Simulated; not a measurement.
**C₂H₃AgFN: geometry optimisation**

The task: find the minimum of C₂H₃AgFN nearest to the start.

Method: RKS B3LYP-D4/def2-SVP; program: unnamed code.

2 further runs of the same task are left out: 2 set aside as unsound or not needed.

## Step 1: The system as given

SMILES `CC#[N+][Ag-][F]`, 8 atoms, charge 0, spin multiplicity 1.

Atoms are counted from 1 here; the program's logs count them from 0.

Bond lengths: C1–C2 1.451 Å, C1–H6 1.109 Å, C1–H7 1.109 Å, C1–H8 1.109 Å, C2–N3 1.168 Å, N3–Ag4 2.006 Å, Ag4–F5 1.946 Å. Angles: C2–C1–H6 110.3°, C2–C1–H7 110.3°, C2–C1–H8 110.2°, H6–C1–H7 108.6°, H6–C1–H8 108.7°, H7–C1–H8 108.7°, C1–C2–N3 179.6°, C2–N3–Ag4 179.9°, N3–Ag4–F5 179.4°.

Geometry (Å):

```
C     0.17932   -1.53382    0.85354
C     0.03555   -0.27102    0.15390
N    -0.08705    0.74272   -0.41343
Ag   -0.29613    2.48437   -1.38704
F    -0.48319    4.18060   -2.32208
H     0.00795   -1.39257    1.93987
H     1.19999   -1.94097    0.70559
H    -0.55646   -2.26935    0.46965
```

## Step 2: Relaxation

File input.yaml:

```yaml
crystal:
  periodic: [false, false, false]
  atoms:
    - { symbol: C, position_ang: [0.179322, -1.533817, 0.853542] }
    - { symbol: C, position_ang: [0.035554, -0.271015, 0.153896] }
    - { symbol: "N", position_ang: [-0.087051, 0.742724, -0.413427] }
    - { symbol: Ag, position_ang: [-0.296133, 2.484372, -1.387037] }
    - { symbol: F, position_ang: [-0.483186, 4.180603, -2.32208] }
    - { symbol: H, position_ang: [0.007953, -1.392566, 1.939871] }
    - { symbol: H, position_ang: [1.199993, -1.940975, 0.705592] }
    - { symbol: H, position_ang: [-0.556461, -2.269346, 0.469654] }
basis:
  gaussian: { orbitals: def2-SVP }
hamiltonian:
  xc: { name: B3LYP }
  dispersion: d4
output:
  forces: true
relax:
  f_tol: 0.003
  max_steps: 120
```

Run with:

```console
$ dft run input.yaml --threads 1 --pin off --max-ram 2560MiB --backend cpu --events-out ev --progress --plain --runs-dir out
```

Log:

```text
Warning: RAYON_NUM_THREADS=1 ignored (pool sized by the plan → 1); use --threads N
The last accepted step is kept in <dir> (removed where the run ends without a failure and the disk answers)
Engine: dft, aarch64-unknown-linux-gnu
Functional definition: B3LYP
  parameter a0 = 0.2
  parameter ax = 0.72
  parameter ac = 0.81
  exchange = (1 - a0 - ax)*slater_x + ax*b88_x + a0*exact_x
  correlation = (1 - ac)*vwn_rpa_c + ac*lyp_c
1164 factors; integrals over basis functions are off by at most 3.4e-4 eV
mean field evaluation 1: about -10317.6587 eV, gradient 6.1e1 eV
mean field evaluation 2: about -10245.6294 eV, gradient 2.0e2 eV
mean field evaluation 4: about -10324.5474 eV, gradient 2.1e1 eV
mean field evaluation 8: about -10325.3579 eV, gradient 5.5e-1 eV
mean field evaluation 16: about -10325.4424 eV, gradient 8.5e-5 eV
mean field -10325.44243463 eV, -379.4530106366 hartree, gradient 8.7e-5 eV, S^2 0.000000; 0 other end points of the search recorded, 0 dependent functions left out
the calculation of the forces begins
reference -10325.44271614 eV, -379.4530209817 hartree; 25, 25 occupied and 77, 77 virtual orbitals, 1164 factors
relax step   1: F+E_penalty+E_count = -10325.67183346 eV  Δ(F+E_penalty+E_count) = +0.000e0 eV  max|allowed force component| = 1.825e0 eV/Å  Δτ_max = 0.0000 Å  (30 SCF iters, accepted)
these checks for a lower state are left out or cut short: starts, cluster_reference, orbital_swaps, neighbouring_geometries, increment
1164 factors; integrals over basis functions are off by at most 3.2e-4 eV
mean field -10325.46506278 eV, -379.4538422055 hartree, gradient 1.7e-5 eV, S^2 0.000000; 0 other end points of the search recorded, 0 dependent functions left out
the calculation of the forces begins
reference -10325.46534403 eV, -379.4538525414 hartree; 25, 25 occupied and 77, 77 virtual orbitals, 1164 factors
relax step   2: F+E_penalty+E_count = -10325.69425873 eV  Δ(F+E_penalty+E_count) = -2.243e-2 eV  max|allowed force component| = 1.743e-1 eV/Å  Δτ_max = 0.0163 Å  (35 SCF iters, accepted)
these checks for a lower state are left out or cut short: starts, cluster_reference, orbital_swaps, neighbouring_geometries, increment
1164 factors; integrals over basis functions are off by at most 3.2e-4 eV
mean field evaluation 32: about -10325.4695 eV, gradient 1.8e-5 eV
mean field -10325.46948198 eV, -379.4540046081 hartree, gradient 1.8e-5 eV, S^2 0.000000; 0 other end points of the search recorded, 0 dependent functions left out
the calculation of the forces begins
reference -10325.46976326 eV, -379.4540149451 hartree; 25, 25 occupied and 77, 77 virtual orbitals, 1164 factors
relax step   3: F+E_penalty+E_count = -10325.69770514 eV  Δ(F+E_penalty+E_count) = -3.446e-3 eV  max|allowed force component| = 2.776e-2 eV/Å  Δτ_max = 0.0192 Å  (35 SCF iters, accepted)
these checks for a lower state are left out or cut short: starts, cluster_reference, orbital_swaps, neighbouring_geometries, increment
1164 factors; integrals over basis functions are off by at most 3.2e-4 eV
mean field -10325.46970830 eV, -379.4540129254 hartree, gradient 1.4e-5 eV, S^2 0.000000; 0 other end points of the search recorded, 0 dependent functions left out
the calculation of the forces begins
reference -10325.46998960 eV, -379.4540232630 hartree; 25, 25 occupied and 77, 77 virtual orbitals, 1164 factors
relax step   4: F+E_penalty+E_count = -10325.69778446 eV  Δ(F+E_penalty+E_count) = -7.931e-5 eV  max|allowed force component| = 1.089e-2 eV/Å  Δτ_max = 0.0036 Å  (29 SCF iters, accepted)
these checks for a lower state are left out or cut short: starts, cluster_reference, orbital_swaps, neighbouring_geometries, increment
1164 factors; integrals over basis functions are off by at most 3.2e-4 eV
mean field -10325.46973237 eV, -379.4540138097 hartree, gradient 2.9e-5 eV, S^2 0.000000; 0 other end points of the search recorded, 0 dependent functions left out
the calculation of the forces begins
reference -10325.47001367 eV, -379.4540241473 hartree; 25, 25 occupied and 77, 77 virtual orbitals, 1164 factors
relax step   5: F+E_penalty+E_count = -10325.69779244 eV  Δ(F+E_penalty+E_count) = -7.982e-6 eV  max|allowed force component| = 8.203e-3 eV/Å  Δτ_max = 0.0005 Å  (23 SCF iters, accepted)
these checks for a lower state are left out or cut short: starts, cluster_reference, orbital_swaps, neighbouring_geometries, increment
1164 factors; integrals over basis functions are off by at most 3.2e-4 eV
mean field -10325.46973197 eV, -379.4540137953 hartree, gradient 1.0e-5 eV, S^2 0.000000; 0 other end points of the search recorded, 0 dependent functions left out
the calculation of the forces begins
reference -10325.47001327 eV, -379.4540241328 hartree; 25, 25 occupied and 77, 77 virtual orbitals, 1164 factors
relax step   6: F+E_penalty+E_count = -10325.69780296 eV  Δ(F+E_penalty+E_count) = -1.052e-5 eV  max|allowed force component| = 1.467e-3 eV/Å  Δτ_max = 0.0016 Å  (26 SCF iters, accepted)
1164 factors; integrals over basis functions are off by at most 3.2e-4 eV
mean field evaluation 64: about -10325.4697 eV, gradient 1.1e-3 eV
mean field -10325.46973197 eV, -379.4540137953 hartree, gradient 1.0e-5 eV, S^2 0.000000; 1 other end points of the search recorded, 0 dependent functions left out
the calculation of the forces begins
reference -10325.47001327 eV, -379.4540241328 hartree; 25, 25 occupied and 77, 77 virtual orbitals, 1164 factors
Total energy: -10325.69808426 eV, -379.4624055871 hartree
Atom 0 at     0.179823    -1.544648     0.858976 Å, force    -0.000412     0.000277    -0.000433 eV/Å
Atom 1 at     0.032740    -0.280655     0.156129 Å, force     0.000163     0.001467    -0.000578 eV/Å
Atom 2 at    -0.084101     0.722745    -0.401877 Å, force     0.000079    -0.000320     0.000207 eV/Å
Atom 3 at    -0.292100     2.509244    -1.395370 Å, force     0.000041     0.000077    -0.000002 eV/Å
Atom 4 at    -0.489606     4.206052    -2.338952 Å, force    -0.000024    -0.000011    -0.000012 eV/Å
Atom 5 at     0.009200    -1.397169     1.936105 Å, force     0.000010    -0.000281     0.000280 eV/Å
Atom 6 at     1.194880    -1.942089     0.708076 Å, force     0.000126    -0.000240     0.000091 eV/Å
Atom 7 at    -0.550844    -2.273499     0.476923 Å, force     0.000016    -0.000967     0.000448 eV/Å
Dipole moment:     0.230527    -1.980445     1.101303 e Å
```

Run time: 41 s. Hardware: 1 thread of Arm Neoverse V1, shared host; peak memory 0.22 GiB.

The steps of the relaxation:

```csv
step,energy from step 1 (eV),largest force component (eV/Å)
1,0.0000,1.8246
2,-0.0224,0.1743
3,-0.0259,0.0278
4,-0.0260,0.0109
5,-0.0260,0.0082
6,-0.0260,0.0015
```

Close pairs (by a distance rule), those that changed most:

```csv
bond,before (Å),after (Å),change (Å)
N3–Ag4,2.006,2.055,+0.048
C2–N3,1.168,1.154,-0.014
C1–H8,1.109,1.100,-0.008
C1–H7,1.109,1.100,-0.008
C1–H6,1.109,1.100,-0.008
Ag4–F5,1.946,1.952,+0.006
C1–C2,1.451,1.454,+0.003
```

## Step 3: Results

| quantity | value |
| --- | --- |
| energy gained | 0.0260 eV |
| root mean square move | 0.018 Å |
| dipole moment | 10.94 D |

What this shows: Bond lengths: C1–C2 1.454 Å, C1–H6 1.100 Å, C1–H7 1.100 Å, C1–H8 1.100 Å, C2–N3 1.154 Å, N3–Ag4 2.055 Å, Ag4–F5 1.952 Å. Angles: C2–C1–H6 109.9°, C2–C1–H7 109.9°, C2–C1–H8 109.9°, H6–C1–H7 109.0°, H6–C1–H8 109.0°, H7–C1–H8 109.0°, C1–C2–N3 180.0°, C2–N3–Ag4 180.0°, N3–Ag4–F5 180.0°. No frequencies were computed here.
